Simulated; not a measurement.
**CO on a two-dimensional sheet of AlN of the honeycomb type: a probe moved over the surface at fixed height**

A grid of calculations on CO on a two-dimensional sheet of AlN of the honeycomb type (8 atoms of substrate and one adsorbate in a 2 × 2 cell), to see where the energy is lowest and how it rises around there.

Program: an electronic-structure code. Level of theory: DFT PBE+D3(BJ), scalar-relativistic, plane waves, PAW. These are calculated values, not measurements.

5 further runs of the same task are left out: 1 that didn't finish, 4 set aside as unsound or not needed.

## (1) The starting structure

It takes space group P-6m2 (No. 187, hexagonal). Conventional cell: a = 3.121 Å, b = 3.121 Å, c = 28.000 Å, α = 90.00°, β = 90.00°, γ = 120.00°. Around Al (site symmetry -6m2) lie 3 N at 1.80 Å. N (site symmetry -6m2) is surrounded by 3 Al at 1.80 Å.

As a file:

```cif
data_structure
_symmetry_space_group_name_H-M 'P 1'
_symmetry_Int_Tables_number 1
_cell_length_a 3.1211
_cell_length_b 3.1211
_cell_length_c 28.0000
_cell_angle_alpha 90.000
_cell_angle_beta 90.000
_cell_angle_gamma 120.000
_cell_volume 236.21
loop_
_atom_site_label
_atom_site_type_symbol
_atom_site_fract_x
_atom_site_fract_y
_atom_site_fract_z
_atom_site_occupancy
Al1 Al 0.33333 0.66667 0.50000 1
N1 N 0.66667 0.33333 0.50000 1
```

This sheet was relaxed beforehand with the same method; its gap on the mesh is 2.92 eV.

## (2) The clean substrate in the cell of the map

A dipole layer in the vacuum cancels the field that periodic copies would set up if the slab's two faces differ.

File input.yaml:

```yaml
crystal:
  lattice:
    - [6.242170092, 0.0, 0.0]
    - [-3.121085046, 5.4058778744, 0.0]
    - [0.0, 0.0, 18.55]
  atoms:
    - { symbol: Al, position: [0.1666666667, 0.3333333333, 0.2156334232] }
    - { symbol: Al, position: [0.1666666667, 0.8333333333, 0.2156334232] }
    - { symbol: Al, position: [0.6666666667, 0.3333333333, 0.2156334232] }
    - { symbol: Al, position: [0.6666666667, 0.8333333333, 0.2156334232] }
    - { symbol: "N", position: [0.3333333333, 0.1666666667, 0.2156334232] }
    - { symbol: "N", position: [0.3333333333, 0.6666666667, 0.2156334232] }
    - { symbol: "N", position: [0.8333333333, 0.1666666667, 0.2156334232] }
    - { symbol: "N", position: [0.8333333333, 0.6666666667, 0.2156334232] }
basis:
  ecutwfc: 420
kpoints:
  mp_grid: { grid: [6, 6, 1] }
hamiltonian:
  xc: pbe
  pseudopotentials: { kind: paw, paw: { folder: soft_1 } }
  dispersion: d3bj
scf:
  occupations: { method: gaussian, width: 0.05 }
output:
  forces: true
  eigenvalues: true
efield:
  axis: 3
  dipole_correction: true
  ramp_width: 0.04
```

Command:

```sh
$ dft run input.yaml --threads 1 --pin off --max-ram 3072MiB --backend cpu --events-out ev --progress --plain --runs-dir out
```

Log, cut to the lines that bear on the results:

```text
Warning: RAYON_NUM_THREADS=1 ignored (pool sized by the plan → 1); use --threads N
[...]
Pseudopotentials: kind: paw
Pseudopotential: Al, paw, valence charge 3, recommended cutoff 420 eV (normal), <dir>
Pseudopotential: N, paw, valence charge 5, recommended cutoff 420 eV (normal), <dir>
Functional definition: PBE
[...]
Crystal: 8 atoms, lattice volume = 625.959 Å³
Basis set: ecut = 420 eV, 12301 PW (Γ), exchange–correlation on 90×90×250 points (8 copies of the dense FFT grid, shifted against one another)
Bands: 24, of which v1, the nominal top of the filled ones, is band 16 counted from 1 (15 counted from 0)
Symmetry: 24 space group operations
k-points: 7 of 36 (time reversal used)
[...]
Fermi energy:    -2.204421 eV
Dipole field:    D = 0.000002 V/Å  (p = 0.000005 e·Å, saw-weighted, corrected)
Work function:   Φ+ = 3.8590 eV   Φ− = 3.8591 eV
Levels:          The Fermi level and band energies are counted from a zero that moves with the ramp; work functions are not
[...]
--- Forces (eV/Å), atoms counted from 1 ---
  atom   1  Al    -0.00000000    -0.00000000     0.00000147
  atom   2  Al     0.00000000    -0.00000000     0.00000147
  atom   3  Al     0.00000000    -0.00000000     0.00000147
  atom   4  Al     0.00000000    -0.00000000     0.00000147
  atom   5  N     -0.00000000     0.00000000    -0.00001051
  atom   6  N     -0.00000000     0.00000000    -0.00001051
  atom   7  N     -0.00000000     0.00000000    -0.00001051
  atom   8  N     -0.00000000     0.00000000    -0.00001051
[...]
--- Band table (eV; the first three rows and the last of 7) ---
[... band rows left out ...]
[...]
```

Run time: 22 s. Hardware: 1 thread of Arm Neoverse N1, shared host; peak memory 0.55 GiB.

Read from this run: gap on the mesh 2.92 eV; ionisation potential 5.32 eV; electron affinity 2.40 eV.

## (3) Plan of the scan

Atoms count from 1 in the order of the input.

CO (O end down) is moved over the surface cell at a fixed height above a rigid substrate; the origin of the map has the adsorbate above Al1; the height is held at 2.90 Å.

First coordinate, position of O9 along the first surface vector, from above Al1: 6 values from 0.000 to 0.833, periodic. Second coordinate, position of O9 along the second surface vector, from above Al1: 6 values from 0.000 to 0.833, periodic.

Nothing else is relaxed. Points are written as (first, second).

The two vectors of the plane (Å): (3.121, 0.000, 0.000); (-1.560, 2.703, 0.000).

Of the runs on the grid, 8 are shown in the steps below; the others differ only in the two coordinates.

## (4) Point (0/6, 0/6) of the map's two axes

input.yaml, as its differences from that of step 2:

```diff
@@ -14,2 +14,4 @@
     - { symbol: "N", position: [0.8333333333, 0.6666666667, 0.2156334232] }
+    - { symbol: O, position: [0.1666666667, 0.3333333333, 0.371967655] }
+    - { symbol: C, position: [0.1666666667, 0.3333333333, 0.4339622642] }
 basis:
```

Command:

```sh
$ dft run input.yaml --threads 1 --pin off --max-ram 3072MiB --backend cpu --events-out ev --progress --plain --runs-dir out
```

Log:

```text
Warning: RAYON_NUM_THREADS=1 ignored (pool sized by the plan → 1); use --threads N
Engine: dft, aarch64-unknown-linux-gnu
Pseudopotentials: kind: paw
Pseudopotential: Al, paw, valence charge 3, recommended cutoff 420 eV (normal), <dir>
Pseudopotential: N, paw, valence charge 5, recommended cutoff 420 eV (normal), <dir>
Pseudopotential: O, paw, valence charge 6, recommended cutoff 420 eV (normal), <dir>
Pseudopotential: C, paw, valence charge 4, recommended cutoff 420 eV (normal), <dir>
Functional definition: PBE
  parameter kappa = 0.804
  parameter beta = 0.06672455060314922
  exchange = pbe_x(kappa = kappa, mu = beta*pi^2/3)
  correlation = pbe_c(beta = beta)
Crystal: 10 atoms, lattice volume = 625.959 Å³
Basis set: ecut = 420 eV, 12301 PW (Γ), exchange–correlation on 90×90×250 points (8 copies of the dense FFT grid, shifted against one another)
Bands: 31, of which v1, the nominal top of the filled ones, is band 21 counted from 1 (20 counted from 0)
Symmetry: 6 space group operations
Space group: P3m1 (ITA 156), of the structure as read, at distance tolerance 8.6e-5 Å
k-points: 7 of 36 (time reversal used)
Non-local potential: Al, projectors of the file, l = 0: 2, l = 1: 2, l = 2: 1
Non-local potential: N, projectors of the file, l = 0: 2, l = 1: 2, l = 2: 1
Non-local potential: O, projectors of the file, l = 0: 2, l = 1: 2, l = 2: 1
Non-local potential: C, projectors of the file, l = 0: 2, l = 1: 2, l = 2: 1
PAW form: soft (Blöchl's): semilocal exchange-correlation on the pseudo side does not see the compensation charge
PAW one-centre angular grid: Al, 110 points (default); XC on 64 Gauss nodes
PAW one-centre angular grid: N, 110 points (default); XC on 64 Gauss nodes
PAW one-centre angular grid: O, 110 points (default); XC on 64 Gauss nodes
PAW one-centre angular grid: C, 110 points (default); XC on 64 Gauss nodes
Initial wavefunctions: pseudopotential atomic-orbital guess
Functional: x = pbe(κ = 0.804, μ = 0.2195149727645171), c = pbe(β = 0.06672455060314922)
SCF iter   1: F=—  HF=-4526.749299 eV  |F-HF|=—  |Δ(HF+E_count)|=         —  Δρ=8.04e-2  dr2=5.38e1  ethr=3.10e-3  p=0.000 e·Å  D=4.63e-7 V/Å  ΔV_dip=-0.00 eV  dr2_dipole=7.22e-3  V_vac-E_F(+/−)=8.21/8.21 eV  ⟨swp⟩=9.0  Hψ=1248  notcnv=0
efield: sawtooth ramp at fractional position 0.8048 (placed from the atoms, in the widest stretch of the axis that holds none; the zero of the levels goes with the place), width 0.0400; the density the first Hamiltonian is built on has a dipole p = 0.000 e·Å; the dipole correction subtracts the counter field D = 4.63e-7 V/Å, which shifts the + side's vacuum level by -0.00 eV against the − side's; the planar-averaged density in the ramp window peaks in size at 1.3e-6 e/Å³
preconditioner: auto → Resta (q_TF=auto, 1.739 Å⁻¹)  ε∞=1.5  [insulator: Δε(μ)=4.960 eV  Ē_g=12.990 eV  σ=0.050 eV  W_gap=1.00  n_scr=52 (ndim 8)  ℏωp=9.4 eV  f_vac=0.636  D(μ)=0.00/eV (n_scr^D=0)  ε∞_Penn≈1.5  vacuum switching on, ρ_ref=1.2e-2 e/Å³]
SCF iter   2: F=—  HF=-4512.605482 eV  |F-HF|=—  |Δ(HF+E_count)|=    1.41e1  Δρ=4.44e-2  dr2=7.95e0  ethr=3.10e-3  p=0.079 e·Å  D=2.27e-2 V/Å  ΔV_dip=-0.42 eV  dr2_dipole=1.41e-2  V_vac-E_F(+/−)=3.73/4.15 eV  ⟨swp⟩=5.1  Hψ=713  notcnv=0  defer=15
SCF iter   3: F=—  HF=-4510.649270 eV  |F-HF|=—  |Δ(HF+E_count)|=    1.96e0  Δρ=1.39e-2  dr2=9.93e-1  ethr=3.10e-3  p=-0.018 e·Å  D=-5.15e-3 V/Å  ΔV_dip=0.10 eV  dr2_dipole=2.82e-3  V_vac-E_F(+/−)=4.82/4.72 eV  ⟨swp⟩=3.4  Hψ=499  notcnv=0  defer=15
SCF iter   4: F=—  HF=-4510.635055 eV  |F-HF|=—  |Δ(HF+E_count)|=   1.42e-2  Δρ=1.43e-2  dr2=1.27e0  ethr=2.36e-3  p=0.087 e·Å  D=2.51e-2 V/Å  ΔV_dip=-0.47 eV  dr2_dipole=2.17e-2  V_vac-E_F(+/−)=3.75/4.21 eV  ⟨swp⟩=3.3  Hψ=500  notcnv=0  defer=22
SCF iter   5: F=—  HF=-4510.397753 eV  |F-HF|=—  |Δ(HF+E_count)|=   2.37e-1  Δρ=1.28e-3  dr2=1.03e-2  ethr=2.36e-3  p=0.003 e·Å  D=8.59e-4 V/Å  ΔV_dip=-0.02 eV  dr2_dipole=9.71e-6  V_vac-E_F(+/−)=3.88/3.90 eV  ⟨swp⟩=2.7  Hψ=456  notcnv=0  defer=18
SCF iter   6: F=—  HF=-4510.395211 eV  |F-HF|=—  |Δ(HF+E_count)|=   2.54e-3  Δρ=3.89e-4  dr2=6.91e-4  ethr=2.44e-5  p=-0.000 e·Å  D=-4.25e-5 V/Å  ΔV_dip=0.00 eV  dr2_dipole=1.37e-6  V_vac-E_F(+/−)=3.95/3.95 eV  ⟨swp⟩=2.1  Hψ=368  notcnv=0  defer=18
SCF iter   7: F=—  HF=-4510.395837 eV  |F-HF|=—  |Δ(HF+E_count)|=   6.26e-4  Δρ=8.82e-5  dr2=5.72e-5  ethr=1.65e-6  p=0.003 e·Å  D=8.28e-4 V/Å  ΔV_dip=-0.02 eV  dr2_dipole=9.78e-6  V_vac-E_F(+/−)=3.93/3.95 eV  ⟨swp⟩=2.0  Hψ=336  notcnv=0  defer=18
SCF iter   8: F=—  HF=-4510.395618 eV  |F-HF|=—  |Δ(HF+E_count)|=   2.19e-4  Δρ=2.89e-5  dr2=6.34e-6  ethr=1.36e-7  p=0.000 e·Å  D=6.62e-5 V/Å  ΔV_dip=-0.00 eV  dr2_dipole=3.49e-10  V_vac-E_F(+/−)=3.94/3.94 eV  ⟨swp⟩=2.1  Hψ=292  notcnv=0  defer=18
SCF iter   9: F=—  HF=-4510.395618 eV  |F-HF|=—  |Δ(HF+E_count)|=   2.53e-7  Δρ=7.22e-6  dr2=2.30e-7  ethr=1.51e-8  p=0.000 e·Å  D=5.86e-5 V/Å  ΔV_dip=-0.00 eV  dr2_dipole=1.16e-8  V_vac-E_F(+/−)=3.94/3.94 eV  ⟨swp⟩=2.0  Hψ=288  notcnv=0  defer=18
SCF iter  10: F=-4510.395618 eV  HF=-4510.395618 eV  |F-HF|=7.18e-8  |Δ(HF+E_count)|=   1.85e-7  Δρ=3.71e-6  dr2=9.74e-8  ethr=2.38e-10  p=0.000 e·Å  D=1.53e-5 V/Å  ΔV_dip=-0.00 eV  dr2_dipole=7.02e-12  V_vac-E_F(+/−)=3.94/3.94 eV  ⟨swp⟩=19.7  Hψ=1625  notcnv=0
SCF 1 converged in 10 iterations: F = -4510.395618 eV  dr2 = 9.74e-8
SCF converged after 10 iterations
Free energy (F): -4510.395618 eV
Harris-Foulkes:  -4510.395618 eV  (|F-HF|=7.18e-8)
Internal energy: -4510.395618 eV  (E = F + TS)
E sigma→0 (E₀):  -4510.395618 eV
Fermi energy:    -1.907231 eV
Dipole field:    D = 0.000013 V/Å  (p = 0.000046 e·Å, saw-weighted, corrected)
Work function:   Φ+ = 3.9400 eV   Φ− = 3.9403 eV
Levels:          The Fermi level and band energies are counted from a zero that moves with the ramp; work functions are not
--- Per-component energies (eV) ---
  E_band       = -390.306894
  E_kinetic    = 856.173198
  E_local      = -10189.415473  (includes V_loc(G=0)·N_el)
  E_nonlocal   = 259.620619
  E_hartree    = 4695.552325
  E_xc         = -503.212183
  E_vxc        = -560.860702  (∫ρ·V_xc dr)
  E_paw        = -2653.747434  (= ΣΔE_a)
  E_vpaw       = -146.934714  (= ΣTr[D̂ρ^β])
  E_aug_tail   = 0.004245  (compensation charges beyond the density's cutoff)
  E_efield     = 0.000000  (sawtooth field / dipole correction)
  E_vefield    = 0.000683  (∫n·V_field dr)
  E_ewald      = 3025.491057
  E_disp       = -0.861972  (pairwise vdW)
  E_smearing   = -0.000000  (= −TS)
  E_closure    = 0.000000  (closes the sum)
  Σ components = -4510.395618   (vs F -4510.395618, Δ=0.00e0)
--- Forces (eV/Å), atoms counted from 1 ---
  atom   1  Al     0.00000000    -0.00000000     0.05889110
  atom   2  Al     0.03909224     0.02256991    -0.04539413
  atom   3  Al     0.00000000    -0.04513983    -0.04539413
  atom   4  Al    -0.03909224     0.02256991    -0.04539413
  atom   5  N      0.01988180    -0.01147876    -0.01481414
  atom   6  N     -0.00000000     0.02295753    -0.01481414
  atom   7  N     -0.01988180    -0.01147876    -0.01481414
  atom   8  N      0.00000000     0.00000000     0.04738245
  atom   9  O      0.00000000    -0.00000000     1.59228135
  atom  10  C     -0.00000000     0.00000000    -1.51796146
  max |Σ_I F_I| component: 3.14e-5 eV/Å
--- Band table (eV; the first three rows and the last of 7) ---
  k-point 0: bands = ["-27.2830", "-16.9822", "-15.6085", "-15.5835", "-15.5835", "-12.5397", "-9.9097", "-9.9097", "-8.1312", "-8.1312", "-8.1127", "-7.3152", "-5.5127", "-4.7395", "-4.7395", "-4.7308", "-4.0026", "-4.0026", "-3.5988", "-3.5885", "-3.5885", "-0.3854", "-0.3854", "-0.3146", "1.3621", "1.8171", "1.9877", "1.9877", "2.2363", "2.6940", "2.8532"]
  k-point 1: bands = ["-27.2829", "-16.9075", "-15.7130", "-15.6052", "-15.5897", "-12.5386", "-9.9111", "-9.9099", "-7.9986", "-7.9878", "-7.8821", "-7.3088", "-5.4210", "-4.9890", "-4.9838", "-4.6929", "-4.3837", "-4.0583", "-3.7838", "-3.6080", "-3.6035", "-0.4207", "-0.3900", "-0.0602", "1.5067", "1.9643", "2.1128", "2.1380", "2.3736", "2.7063", "2.8800"]
  k-point 2: bands = ["-27.2829", "-16.6936", "-16.0125", "-15.6185", "-15.6021", "-12.5367", "-9.9142", "-9.9105", "-7.6639", "-7.6586", "-7.3263", "-7.1876", "-5.5389", "-5.5326", "-5.2643", "-5.1514", "-4.5704", "-4.2323", "-4.2050", "-3.6347", "-3.6328", "-0.4833", "-0.3995", "0.5204", "1.8464", "2.0499", "2.3868", "2.3924", "2.4151", "2.7481", "3.2769"]
  k-point 6: bands = ["-27.2829", "-16.2167", "-16.1971", "-16.1929", "-15.3987", "-12.5354", "-9.9137", "-9.9134", "-7.3345", "-7.1003", "-6.9012", "-6.5523", "-6.5467", "-6.5260", "-4.8238", "-4.8237", "-4.8114", "-4.5421", "-4.5209", "-4.4410", "-3.3026", "-0.4701", "-0.4641", "1.6061", "1.6140", "1.9273", "2.4171", "2.4397", "2.6294", "3.2044", "3.4599"]
```

It took 29 s on 1 thread of Arm Neoverse N1, shared host; peak memory 0.61 GiB.

Read from this run: gap on the mesh 2.79 eV; ionisation potential 5.34 eV; electron affinity 2.54 eV.

## (5) Point (0/6, 2/6) of the map's two axes

input.yaml, as its differences from that of step 4:

```diff
@@ -14,4 +14,4 @@
     - { symbol: "N", position: [0.8333333333, 0.6666666667, 0.2156334232] }
-    - { symbol: O, position: [0.1666666667, 0.3333333333, 0.371967655] }
-    - { symbol: C, position: [0.1666666667, 0.3333333333, 0.4339622642] }
+    - { symbol: O, position: [0.1666666667, 0.5, 0.371967655] }
+    - { symbol: C, position: [0.1666666667, 0.5, 0.4339622642] }
 basis:
```

Command:

```sh
$ dft run input.yaml --threads 1 --pin off --max-ram 3072MiB --backend cpu --events-out ev --progress --plain --runs-dir out
```

Log, cut to the lines that bear on the results:

```text
[...]
SCF converged after 10 iterations
Free energy (F): -4510.357356 eV
[...]
E sigma→0 (E₀):  -4510.357356 eV
Fermi energy:    -1.899684 eV
Dipole field:    D = -0.003101 V/Å  (p = -0.010727 e·Å, saw-weighted, corrected)
Work function:   Φ+ = 3.9647 eV   Φ− = 3.9072 eV
Levels:          The Fermi level and band energies are counted from a zero that moves with the ramp; work functions are not
[...]
  atom   2  Al     0.06124908    -0.02698964    -0.05025133
  atom   3  Al     0.01390961    -0.01067756    -0.02442127
  atom   4  Al    -0.07025256    -0.01550642    -0.06175933
  atom   5  N     -0.00865677     0.00493976     0.04209601
  atom   6  N      0.03986312     0.06680657    -0.14061464
  atom   7  N      0.00155633    -0.00396795     0.01592108
  atom   8  N      0.00691688    -0.00094042     0.04368030
[...]
--- Band table (eV; the first three rows and the last of 20) ---
[...]
```

It took 78 s on 1 thread of Arm Neoverse N1, shared host; peak memory 0.76 GiB.

Read from this run: gap on the mesh 2.85 eV; ionisation potential 5.39 eV (top face), 5.33 eV (bottom face); electron affinity 2.54 eV (top face), 2.48 eV (bottom face); dipole along +c -0.011 e·Å per cell.

## (6) Grid point (2/6, 4/6) of the map's two axes

input.yaml, as its differences from that of step 5:

```diff
@@ -14,4 +14,4 @@
     - { symbol: "N", position: [0.8333333333, 0.6666666667, 0.2156334232] }
-    - { symbol: O, position: [0.1666666667, 0.5, 0.371967655] }
-    - { symbol: C, position: [0.1666666667, 0.5, 0.4339622642] }
+    - { symbol: O, position: [0.3333333333, 0.6666666667, 0.371967655] }
+    - { symbol: C, position: [0.3333333333, 0.6666666667, 0.4339622642] }
 basis:
```

Command:

```sh
$ dft run input.yaml --threads 1 --pin off --max-ram 3072MiB --backend cpu --events-out ev --progress --plain --runs-dir out
```

Log, cut to the lines that bear on the results:

```text
[...]
SCF converged after 10 iterations
Free energy (F): -4510.293876 eV
[...]
E sigma→0 (E₀):  -4510.293876 eV
Fermi energy:    -1.882902 eV
Dipole field:    D = -0.003390 V/Å  (p = -0.011726 e·Å, saw-weighted, corrected)
Work function:   Φ+ = 3.9550 eV   Φ− = 3.8921 eV
Levels:          The Fermi level and band energies are counted from a zero that moves with the ramp; work functions are not
[...]
  atom   2  Al     0.07958518    -0.04594853    -0.07612385
  atom   3  Al     0.00000000    -0.00000000    -0.02167873
  atom   4  Al    -0.07958518    -0.04594853    -0.07612385
  atom   5  N     -0.00262314    -0.00151447     0.05178492
  atom   6  N     -0.00000000     0.00000000    -0.28739780
  atom   7  N      0.00262314    -0.00151447     0.05178492
  atom   8  N      0.00000000     0.00302894     0.05178492
[...]
--- Band table (eV; the first three rows and the last of 7) ---
[...]
```

Run time: 29 s. Hardware: 1 thread of Arm Neoverse N1, shared host; peak memory 0.61 GiB.

Read from this run: gap on the mesh 2.86 eV; ionisation potential 5.39 eV (top face), 5.32 eV (bottom face); electron affinity 2.52 eV (top face), 2.46 eV (bottom face); dipole along +c -0.012 e·Å per cell.

(Part 1 of 4 ends here.)
